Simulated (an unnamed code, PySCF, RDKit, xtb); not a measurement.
# ZrCl3F: which of the isomers drawn lies lowest?

A sample of isomers of ZrCl3F is drawn. Aim: find which of them has the lowest free energy at 298.15 K, then its properties. One structure proposed beforehand is put among the starts (marked given), to see whether the search confirms or beats it.

Plan: many cheap relaxations first (GFN2-xTB), then density-functional screening, relaxation at PBE0-D4/def2-SVP, vibrations and a final energy. The numbers are computed, not measured.

1 further run of the same task is left out (set aside as unsound or not needed).

## Step 1: Candidates

Isomers were drawn by moving bonds and hydrogen atoms under normal valences; this is a sample, not all of them. O–O, O–halogen and N–halogen bonds and N–N–N chains are not drawn. That gives 1 candidate.

```csv
label,SMILES,spin
c760,[F][Zr]([Cl])([Cl])[Cl],singlet
```

Candidates are built by distance geometry, with a force field where one applies, in up to four conformers (letters a to d). 6 more come from a given structure, shaken or with two atoms exchanged.

## Step 2: Search with GFN2-xTB

All 8 starts are relaxed the same way. One of them, c760a (given structure), in full:

Input file start.xyz:

```xyz
5
c760a
Cl     2.160600    -1.405900    -0.526700
Cl    -2.122200    -0.679000    -1.552400
Cl     0.689700     2.549900    -0.310600
F     -0.293500    -0.274900     2.223800
Zr    -0.384700    -0.263800     0.124500
```

On the command line:

```bash
$ xtb start.xyz --gfn 2 --opt
```

The program printed (excerpt; [...] marks lines left out):

```text
* xtb version 6.7.1
[...]
          :  # basis functions                  44          :
[...]
          :  # electrons                        32          :
[...]
          :  Hamiltonian                  GFN2-xTB          :
[...]
          :  net charge                          0          :
          :  unpaired electrons                  0          :
[...]
   *** convergence criteria satisfied after 15 iterations ***
[...]
   *** GEOMETRY OPTIMIZATION CONVERGED AFTER 13 ITERATIONS ***
[...]
   *** convergence criteria satisfied after 3 iterations ***
[...]
         ::                     SUMMARY                     ::
         :::::::::::::::::::::::::::::::::::::::::::::::::::::
         :: total energy             -20.300136242659 Eh    ::
         :: gradient norm              0.000256683665 Eh/a0 ::
         :: HOMO-LUMO gap              3.370743124043 eV    ::
         ::.................................................::
         :: SCC energy               -20.346494705835 Eh    ::
         :: -> isotropic ES            0.066346232734 Eh    ::
         :: -> anisotropic ES         -0.000359010382 Eh    ::
         :: -> anisotropic XC         -0.000698340747 Eh    ::
         :: -> dispersion             -0.004211344304 Eh    ::
         :: repulsion energy           0.046358463176 Eh    ::
         :: add. restraining           0.000000000000 Eh    ::
         :: total charge              -0.000000000000 e     ::
         :::::::::::::::::::::::::::::::::::::::::::::::::::::
[...]
        16        2.0000           -0.4613063             -12.5528 (HOMO)
        17                         -0.3374338              -9.1820 (LUMO)
[...]
     #   Z          covCN         q      C6AA      α(0)
     1  17          0.735    -0.286   108.019    15.897
     2  17          0.735    -0.286   108.021    15.898
     3  17          0.735    -0.286   108.015    15.897
     4   9          0.641    -0.407    13.643     4.359
     5  40          2.846     1.265    98.320    23.858
[...]
     #   Z sym  total        # sym  WBO       # sym  WBO       # sym  WBO
 ---------------------------------------------------------------------------
     1  17      1.248 --     5      1.117
     2  17      1.248 --     5      1.117
     3  17      1.248 --     5      1.117
     4   9      1.028 --     5      0.916
     5  40      4.267 --     3      1.117     2      1.117     1      1.117
                             4      0.916
 ---------------------------------------------------------------------------
[...]
molecular dipole:
                 x           y           z       tot (Debye)
 q only:        0.004       0.003      -0.025
   full:       -0.060      -0.039       0.248       0.657
molecular quadrupole (traceless):
[...]
          | TOTAL ENERGY              -20.300136242659 Eh   |
          | GRADIENT NORM               0.000256683665 Eh/α |
          | HOMO-LUMO GAP               3.370743124043 eV   |
           -------------------------------------------------
[...]
```

## Step 3: What the search left

7 of the 8 relaxations converged; 6 ended on a minimum already found. 1 distinct structure remains:

```csv
label,start,SMILES after,spin,energy (kcal/mol)
c904,altered,[F][Zr]([Cl])([Cl])[Cl],singlet,0.0
```

## Step 4: Second filter: single points

A choice of the minima (the low ones first, few conformers of a pattern, up to a cap) and the lowest that fell apart get a single point at r2SCAN-D4/def2-SVP on the tight-binding geometry, and one at HF/STO-3G for comparison. The lowest singlets are also tried as triplets at the same geometry (label ending in t). The first, c904:

Input file input.yaml:

```yaml
crystal:
  periodic: [false, false, false]
  atoms:
    - {symbol: Cl, position_ang: [1.555108, -1.272261, -0.595539]}
    - {symbol: Cl, position_ang: [-1.906577, -0.441863, -1.160369]}
    - {symbol: Cl, position_ang: [0.464001, 2.154667, -0.371322]}
    - {symbol: F, position_ang: [-0.471044, -0.186201, 1.908150]}
    - {symbol: Zr, position_ang: [-0.123838, 0.040790, 0.122491]}
basis:
  gaussian:
    orbitals: def2-SVP
hamiltonian:
  xc: r2scan
  dispersion: d4
scf:
  lower_state_search: "off"
output:
  orbitals: {seedname: orbitals}
```

On the command line:

```bash
$ dft run input.yaml --threads 2 --pin off --max-ram 5220MiB --events-out events.jsonl --progress --plain --runs-dir runs
```

The program printed (excerpt; [...] marks lines left out):

```text
Warning: RAYON_NUM_THREADS=2 ignored (pool sized by the plan → 2); use --threads N
Functional definition: r2SCAN
  name "r2SCAN"
[...]
1011 factors; their error is unknown
[...]
mean field -41557.53546706 eV, -1527.2112597054 hartree, gradient 9.5e-7 eV, S^2 0.000000; 0 other end points of the search recorded, 0 dependent functions left out
reference -41557.53549812 eV, -1527.2112608466 hartree; 36, 36 occupied and 63, 63 virtual orbitals, 1011 factors
Total energy: -41557.57887608 eV, -1527.2128549571 hartree
Checks for a lower state left out: stability, starts, cluster_reference, orbital_swaps, neighbouring_geometries, increment
```

Run time: 2.5 s. Hardware: 2 threads of Arm Neoverse V2, shared host.

Relative energies in kcal/mol, each column from its lowest structure that stays in one piece:

```csv
label,SMILES,spin,GFN2-xTB,HF/STO-3G,r2SCAN-D4/def2-SVP
c904,[F][Zr]([Cl])([Cl])[Cl],singlet,0.0,0.0,0.0
c904t,[F][Zr]([Cl])([Cl])[Cl],triplet,–,–,139.5
```

## Step 5: Third filter: density-functional geometries

2 candidates are relaxed at PBE0-D4/def2-SVP (chosen among the lowest in one piece, with other spins of them). The first, c904:

input.yaml, as its differences from that of step 4:

```diff
@@ -11,8 +11,8 @@
     orbitals: def2-SVP
+relax:
+  f_tol: 0.003
 hamiltonian:
-  xc: r2scan
+  xc: {name: PBE0}
   dispersion: d4
 scf:
-  lower_state_search: "off"
-output:
-  orbitals: {seedname: orbitals}
+  lower_state_search: off
```

On the command line:

```bash
$ dft run input.yaml --threads 2 --pin off --max-ram 5220MiB --events-out events.jsonl --progress --plain --runs-dir runs
```

The program printed (excerpt; [...] marks lines left out):

```text
Warning: RAYON_NUM_THREADS=2 ignored (pool sized by the plan → 2); use --threads N
[...]
Functional definition: PBE0
  name "PBE0"
[...]
999 factors; integrals over basis functions are off by at most 2.4e-4 eV
[...]
mean field -41544.87931181 eV, -1526.7461545783 hartree, gradient 5.7e-6 eV, S^2 0.000000; 0 other end points of the search recorded, 0 dependent functions left out
[...]
reference -41544.87937259 eV, -1526.7461568119 hartree; 36, 36 occupied and 63, 63 virtual orbitals, 999 factors
relax step   1: F+E_penalty+E_count = -41545.04580610 eV  Δ(F+E_penalty+E_count) = +0.000e0 eV  max|allowed force component| = 1.917e0 eV/Å  Δτ_max = 0.0000 Å  (15 SCF iters, accepted)
[...]
relax step   4: F+E_penalty+E_count = -41545.29901084 eV  Δ(F+E_penalty+E_count) = -9.210e-6 eV  max|allowed force component| = 4.279e-3 eV/Å  Δτ_max = 0.0012 Å  (14 SCF iters, accepted)
[...]
relax step   5: F+E_penalty+E_count = -41545.29901168 eV  Δ(F+E_penalty+E_count) = -8.440e-7 eV  max|allowed force component| = 1.553e-4 eV/Å  Δτ_max = 0.0005 Å  (12 SCF iters, accepted)
Total energy: -41545.29907245 eV, -1526.7615804973 hartree
Atom 0 at     1.635418    -1.356055    -0.563527 Å, force     0.000010    -0.000023     0.000028 eV/Å
Atom 1 at    -2.021391    -0.478857    -1.161133 Å, force    -0.000049    -0.000006     0.000006 eV/Å
Atom 2 at     0.483164     2.265398    -0.326436 Å, force    -0.000008     0.000037     0.000023 eV/Å
Atom 3 at    -0.467374    -0.184133     1.893039 Å, force    -0.000022    -0.000012     0.000099 eV/Å
Atom 4 at    -0.112168     0.048779     0.061468 Å, force     0.000069     0.000006    -0.000155 eV/Å
Dipole moment:    -0.001233    -0.000761     0.006189 e Å
Checks for a lower state left out: stability, starts, cluster_reference, orbital_swaps, neighbouring_geometries, increment
```

It took 11 s on 2 threads of Arm Neoverse V2, shared host.

Energy change by step (eV): 0.0000, -0.2276, -0.2532, -0.2532, -0.2532.

After the run. Bond lengths: Cl1–Zr5 2.328 Å, Cl2–Zr5 2.328 Å, Cl3–Zr5 2.328 Å, F4–Zr5 1.880 Å. Angles: Cl1–Zr5–Cl2 109.8°, Cl1–Zr5–Cl3 109.8°, Cl1–Zr5–F4 109.2°, Cl2–Zr5–Cl3 109.8°, Cl2–Zr5–F4 109.2°, Cl3–Zr5–F4 109.2°.

## Step 6: After refinement

```csv
label,spin,r2SCAN-D4/def2-SVP (kcal/mol),"PBE0-D4/def2-SVP, relaxed (kcal/mol)",time
c904,singlet,0.0,0.0,11 s
c904t,triplet,139.5,90.0,3.1 min
```

c904: Bond lengths: Cl1–Zr5 2.328 Å, Cl2–Zr5 2.328 Å, Cl3–Zr5 2.328 Å, F4–Zr5 1.880 Å. Angles: Cl1–Zr5–Cl2 109.8°, Cl1–Zr5–Cl3 109.8°, Cl1–Zr5–F4 109.2°, Cl2–Zr5–Cl3 109.8°, Cl2–Zr5–F4 109.2°, Cl3–Zr5–F4 109.2°.

c904t: Bond lengths: Cl1–Zr5 2.346 Å, Cl2–Zr5 2.539 Å, Cl3–Zr5 2.539 Å, F4–Zr5 1.891 Å. Angles: Cl1–Zr5–Cl2 117.1°, Cl1–Zr5–Cl3 117.1°, Cl1–Zr5–F4 118.7°, Cl2–Zr5–Cl3 61.9°, Cl2–Zr5–F4 114.8°, Cl3–Zr5–F4 114.7°.

## Step 7: Harmonic analysis of the finalists

The lowest few in one piece go on as finalists. Harmonic vibrations at PBE0-D4/def2-SVP test each finalist and give the zero-point energy and the thermal terms. The first, c904:

Input file input.yaml:

```yaml
crystal:
  periodic: [false, false, false]
  atoms:
    - {symbol: Cl, position_ang: [1.635418, -1.356055, -0.563527]}
    - {symbol: Cl, position_ang: [-2.021391, -0.478857, -1.161133]}
    - {symbol: Cl, position_ang: [0.483164, 2.265398, -0.326436]}
    - {symbol: F, position_ang: [-0.467374, -0.184133, 1.893039]}
    - {symbol: Zr, position_ang: [-0.112168, 0.048779, 0.061468]}
basis:
  gaussian: {orbitals: def2-SVP}
hamiltonian: {xc: {name: PBE0}, dispersion: d4}
phonons: {}
scf: {lower_state_search: "off"}
```

On the command line:

```bash
$ dft run input.yaml --threads 2 --pin off --max-ram 5220MiB --events-out events.jsonl --progress --plain --runs-dir runs
```

The program printed (excerpt; [...] marks lines left out):

```text
Warning: RAYON_NUM_THREADS=2 ignored (pool sized by the plan → 2); use --threads N
[... 2 set-up lines as earlier in the session ...]
[...]
999 factors; integrals over basis functions are off by at most 3.1e-4 eV
[...]
mean field -41545.14075143 eV, -1526.7557623073 hartree, gradient 6.0e-6 eV, S^2 0.000000; 0 other end points of the search recorded, 0 dependent functions left out
[...]
reference -41545.14081220 eV, -1526.7557645404 hartree; 36, 36 occupied and 63, 63 virtual orbitals, 999 factors
[...]
999 factors; integrals over basis functions are off by at most 3.1e-4 eV
mean field -41545.14076886 eV, -1526.7557629478 hartree, gradient 1.8e-6 eV, S^2 0.000000; 0 other end points of the search recorded, 0 dependent functions left out
[...]
reference -41545.14082963 eV, -1526.7557651809 hartree; 36, 36 occupied and 63, 63 virtual orbitals, 999 factors
[...]
999 factors; integrals over basis functions are off by at most 3.1e-4 eV
[...]
mean field -41545.14065028 eV, -1526.7557585901 hartree, gradient 1.4e-6 eV, S^2 0.000000; 0 other end points of the search recorded, 0 dependent functions left out
[...]
reference -41545.14071104 eV, -1526.7557608230 hartree; 36, 36 occupied and 63, 63 virtual orbitals, 999 factors
Total energy: -41545.29907245 eV, -1526.7615804973 hartree
Atom 0 at     1.635418    -1.356055    -0.563527 Å, force     0.000017    -0.000024     0.000026 eV/Å
Atom 1 at    -2.021391    -0.478857    -1.161133 Å, force    -0.000043    -0.000005     0.000009 eV/Å
Atom 2 at     0.483164     2.265398    -0.326436 Å, force    -0.000004     0.000038     0.000022 eV/Å
Atom 3 at    -0.467374    -0.184133     1.893039 Å, force    -0.000020    -0.000011     0.000096 eV/Å
Atom 4 at    -0.112168     0.048779     0.061468 Å, force     0.000050     0.000001    -0.000153 eV/Å
Dipole moment:    -0.001230    -0.000760     0.006189 e Å
Vibrations: 97.59 97.63 105.79 141.17 141.19 390.34 432.77 432.82 711.00 cm⁻¹, zero-point energy 0.158098 eV
Checks for a lower state left out: stability, starts, cluster_reference, orbital_swaps, neighbouring_geometries, increment
```

Run time: 37 s. Hardware: 2 threads of Arm Neoverse V2, shared host.

## Step 8: Zero-point energy and free-energy terms

At 298.15 K and 1 atm, ideal gas, rigid rotor and harmonic oscillator:

```csv
label,SMILES,spin,point group,lowest mode (cm⁻¹),zero-point (kcal/mol),G − E (kcal/mol)
c904,[F][Zr]([Cl])([Cl])[Cl],singlet,C3v,98,3.6,-17.5
c904t,[F][Zr]([Cl])([Cl])[Cl],triplet,Cs,44,3.2,-19.8
```

## Step 9: Energies at the top level

Each finalist gets a single point at CCSD(T)/def2-SVP + MP2/def2-TZVPP - MP2/def2-SVP.

c904, CCSD(T)/def2-SVP:

input.yaml, as its differences from that of step 7:

```diff
@@ -10,4 +10,2 @@
   gaussian: {orbitals: def2-SVP}
-hamiltonian: {xc: {name: PBE0}, dispersion: d4}
-phonons: {}
-scf: {lower_state_search: "off"}
+correlation: {method: ccsd_t, frozen_orbitals: {F: 1, Zr: 0, Cl: 5}}
```

On the command line:

```bash
$ dft run input.yaml --threads 2 --pin off --max-ram 5220MiB --events-out events.jsonl --progress --plain --runs-dir runs
```

The program printed (excerpt; [...] marks lines left out):

```text
Warning: RAYON_NUM_THREADS=2 ignored (pool sized by the plan → 2); use --threads N
Functional definition: HF
  name "HF"
[...]
930 factors; integrals over basis functions are off by at most 7.8e-4 eV
[...]
mean field -41478.05033462 eV, -1524.2902349649 hartree, gradient 1.2e-6 eV, S^2 0.000000; 0 other end points of the search recorded, 0 dependent functions left out
16 core orbitals not correlated: weight in the atoms' cores, before any rotation towards them, 1.000 or more for the frozen orbitals, at most 0.000 for the correlated occupied ones
reference -41478.05033462 eV, -1524.2902349649 hartree; 20, 20 occupied and 63, 63 virtual orbitals, 930 factors
second order -22.37805872 eV of doubles, -0.00000000 eV of singles
cycle   1  -22.42207531 eV  change   -4.4e-2 eV  update   1.6e-1
[...]
cycle  10  -23.10727535 eV  change   -1.3e-5 eV  update   9.5e-6
perturbative correction -0.69432147 eV, -0.0255158435 hartree
Total energy: -41501.85193144 eV, -1525.1649275148 hartree
```

Run time: 4.8 s. Hardware: 2 threads of Arm Neoverse V2, shared host.

## Step 10: c904 at MP2/def2-TZVPP

input.yaml, as its differences from that of step 9:

```diff
@@ -1 +1,4 @@
+basis:
+  gaussian:
+    orbitals: def2-TZVPP
 crystal:
@@ -8,4 +11,4 @@
     - {symbol: Zr, position_ang: [-0.112168, 0.048779, 0.061468]}
-basis:
-  gaussian: {orbitals: def2-SVP}
-correlation: {method: ccsd_t, frozen_orbitals: {F: 1, Zr: 0, Cl: 5}}
+correlation:
+  method: mp2
+  frozen_orbitals: {F: 1, Zr: 0, Cl: 5}
```

On the command line:

```bash
$ dft run input.yaml --threads 2 --pin off --max-ram 5220MiB --events-out events.jsonl --progress --plain --runs-dir runs
```

The program printed:

```text
Warning: RAYON_NUM_THREADS=2 ignored (pool sized by the plan → 2); use --threads N
[... 2 set-up lines as earlier in the session ...]
  exchange = exact_x
  correlation = 0
1343 factors; integrals over basis functions are off by at most 1.1e-3 eV
mean field evaluation 1: about -41490.5252 eV, gradient 4.2e1 eV
mean field evaluation 2: about -41490.6882 eV, gradient 4.3e1 eV
mean field evaluation 4: about -41494.6112 eV, gradient 2.0e0 eV
mean field evaluation 8: about -41494.6505 eV, gradient 2.6e-1 eV
mean field evaluation 16: about -41494.6508 eV, gradient 3.3e-6 eV
mean field -41494.65081719 eV, -1524.9002914471 hartree, gradient 3.3e-6 eV, S^2 0.000000; 0 other end points of the search recorded, 0 dependent functions left out
16 core orbitals not correlated: weight in the atoms' cores, before any rotation towards them, 1.000 or more for the frozen orbitals, at most 0.000 for the correlated occupied ones
reference -41494.65081719 eV, -1524.9002914471 hartree; 20, 20 occupied and 177, 177 virtual orbitals, 1343 factors
second order -31.46111261 eV of doubles, -0.00000000 eV of singles
Total energy: -41526.11192980 eV, -1526.0564660105 hartree
```

Wall time 5.1 s (2 threads of Arm Neoverse V2, shared host).

## Step 11: c904t at CCSD(T)/def2-SVP

Input file input.yaml:

```yaml
crystal:
  periodic: [false, false, false]
  atoms:
    - {symbol: Cl, position_ang: [1.806480, -1.583170, -0.467705]}
    - {symbol: Cl, position_ang: [-1.832459, 0.263217, -1.317130]}
    - {symbol: Cl, position_ang: [-0.091832, 2.118962, -0.722884]}
    - {symbol: F, position_ang: [-0.436471, -0.303476, 2.114616]}
    - {symbol: Zr, position_ang: [0.071933, -0.200401, 0.296514]}
basis:
  gaussian:
    orbitals: def2-SVP
magnetization:
  spin_polarized: true
  initial_magnetization: 2
correlation:
  method: ccsd_t
  frozen_orbitals: {F: 1, Zr: 0, Cl: 5}
scf:
  omitted_lower_state_checks: [cluster_reference]
```

On the command line:

```bash
$ dft run input.yaml --threads 2 --pin off --max-ram 5220MiB --events-out events.jsonl --progress --plain --runs-dir runs
```

The program printed (excerpt; [...] marks lines left out):

```text
Warning: RAYON_NUM_THREADS=2 ignored (pool sized by the plan → 2); use --threads N
[... 2 set-up lines as earlier in the session ...]
[...]
934 factors; integrals over basis functions are off by at most 6.4e-4 eV
[...]
mean field -41474.52285088 eV, -1524.1606023286 hartree, gradient 8.8e-6 eV, S^2 2.017228; 12 other end points of the search recorded, 0 dependent functions left out
16 core orbitals not correlated: weight in the atoms' cores, before any rotation towards them, 1.000 or more for the frozen orbitals, at most 0.000 for the correlated occupied ones
reference -41474.52285088 eV, -1524.1606023286 hartree; 21, 19 occupied and 62, 64 virtual orbitals, 934 factors
second order -21.48488959 eV of doubles, -0.00000000 eV of singles
cycle   1  -21.89189167 eV  change   -4.1e-1 eV  update   1.4e-1
[...]
cycle  14  -22.54630237 eV  change   -8.4e-6 eV  update   1.2e-5
perturbative correction -0.60403189 eV, -0.0221977624 hartree
Total energy: -41497.67318514 eV, -1525.0113614206 hartree
Checks for a lower state left out: cluster_reference
```

It took 51 s on 2 threads of Arm Neoverse V2, shared host; peak memory 0.86 GiB.

## Step 12: Putting it together

Energies in kcal/mol from c904; G adds the thermal terms to the CCSD(T)/def2-SVP + MP2/def2-TZVPP - MP2/def2-SVP energy. The columns left of the relaxed level are at the tight-binding geometries.

```csv
label,SMILES,spin,r2SCAN-D4/def2-SVP,PBE0-D4/def2-SVP,HF/def2-SVP,MP2/def2-SVP,CCSD(T)/def2-SVP + MP2/def2-TZVPP - MP2/def2-SVP,G,share at equilibrium,T1
c904,[F][Zr]([Cl])([Cl])[Cl],singlet,0.0,0.0,0.0,0.0,0.0,0.0,100.0 %,0.017
c904t,[F][Zr]([Cl])([Cl])[Cl],triplet,139.5,90.0,81.3,101.9,96.3,93.9,< 0.1 %,0.019
```

Lowest found: c904, `[F][Zr]([Cl])([Cl])[Cl]`, a singlet of point group C3v. Bond lengths: Cl1–Zr5 2.328 Å, Cl2–Zr5 2.328 Å, Cl3–Zr5 2.328 Å, F4–Zr5 1.880 Å. Angles: Cl1–Zr5–Cl2 109.8°, Cl1–Zr5–Cl3 109.8°, Cl1–Zr5–F4 109.2°, Cl2–Zr5–Cl3 109.8°, Cl2–Zr5–F4 109.2°, Cl3–Zr5–F4 109.2°.

```xyz
5

Cl    1.6354   -1.3561   -0.5635
Cl   -2.0214   -0.4789   -1.1611
Cl    0.4832    2.2654   -0.3264
F    -0.4674   -0.1841    1.8930
Zr   -0.1122    0.0488    0.0615
```

## Step 13: Density, orbitals and dipole (PBE0/def2-TZVPD)

Input file input.yaml:

```yaml
crystal:
  periodic: [false, false, false]
  atoms:
    - symbol: Cl
      position_ang: [1.635418, -1.356055, -0.563527]
    - symbol: Cl
      position_ang: [-2.021391, -0.478857, -1.161133]
    - symbol: Cl
      position_ang: [0.483164, 2.265398, -0.326436]
    - symbol: F
      position_ang: [-0.467374, -0.184133, 1.893039]
    - symbol: Zr
      position_ang: [-0.112168, 0.048779, 0.061468]
basis:
  gaussian: {orbitals: def2-TZVPD}
output: {forces: true, orbitals: {seedname: orbitals}}
hamiltonian: {xc: {name: PBE0}}
magnetization: {spin_polarized: false, initial_magnetization: 0}
```

On the command line:

```bash
$ dft run input.yaml --threads 2 --pin off --max-ram 5220MiB --events-out events.jsonl --progress --plain --runs-dir runs
```

The program printed (excerpt; [...] marks lines left out):

```text
Warning: RAYON_NUM_THREADS=2 ignored (pool sized by the plan → 2); use --threads N
[... 2 set-up lines as earlier in the session ...]
[...]
1520 factors; their error is unknown
[...]
mean field -41561.55699953 eV, -1527.3590482975 hartree, gradient 4.0e-5 eV, S^2 0.000000; 0 other end points of the search recorded, 0 dependent functions left out
[...]
reference -41561.55706291 eV, -1527.3590506269 hartree; 36, 36 occupied and 182, 182 virtual orbitals, 1520 factors
Total energy: -41561.55706291 eV, -1527.3590506269 hartree
Atom 0 at     1.635418    -1.356055    -0.563527 Å, force    -0.039700     0.030591     0.018547 eV/Å
Atom 1 at    -2.021391    -0.478857    -1.161133 Å, force     0.041438     0.011240     0.031722 eV/Å
Atom 2 at     0.483164     2.265398    -0.326436 Å, force    -0.014215    -0.049740     0.013175 eV/Å
Atom 3 at    -0.467374    -0.184133     1.893039 Å, force     0.002427     0.001569    -0.012441 eV/Å
Atom 4 at    -0.112168     0.048779     0.061468 Å, force     0.010050     0.006342    -0.051004 eV/Å
Dipole moment:     0.001104     0.000762    -0.005817 e Å
```

Wall time 11 s (2 threads of Arm Neoverse V2, shared host); peak memory 0.71 GiB.

(Part 1 of 2 ends here.)
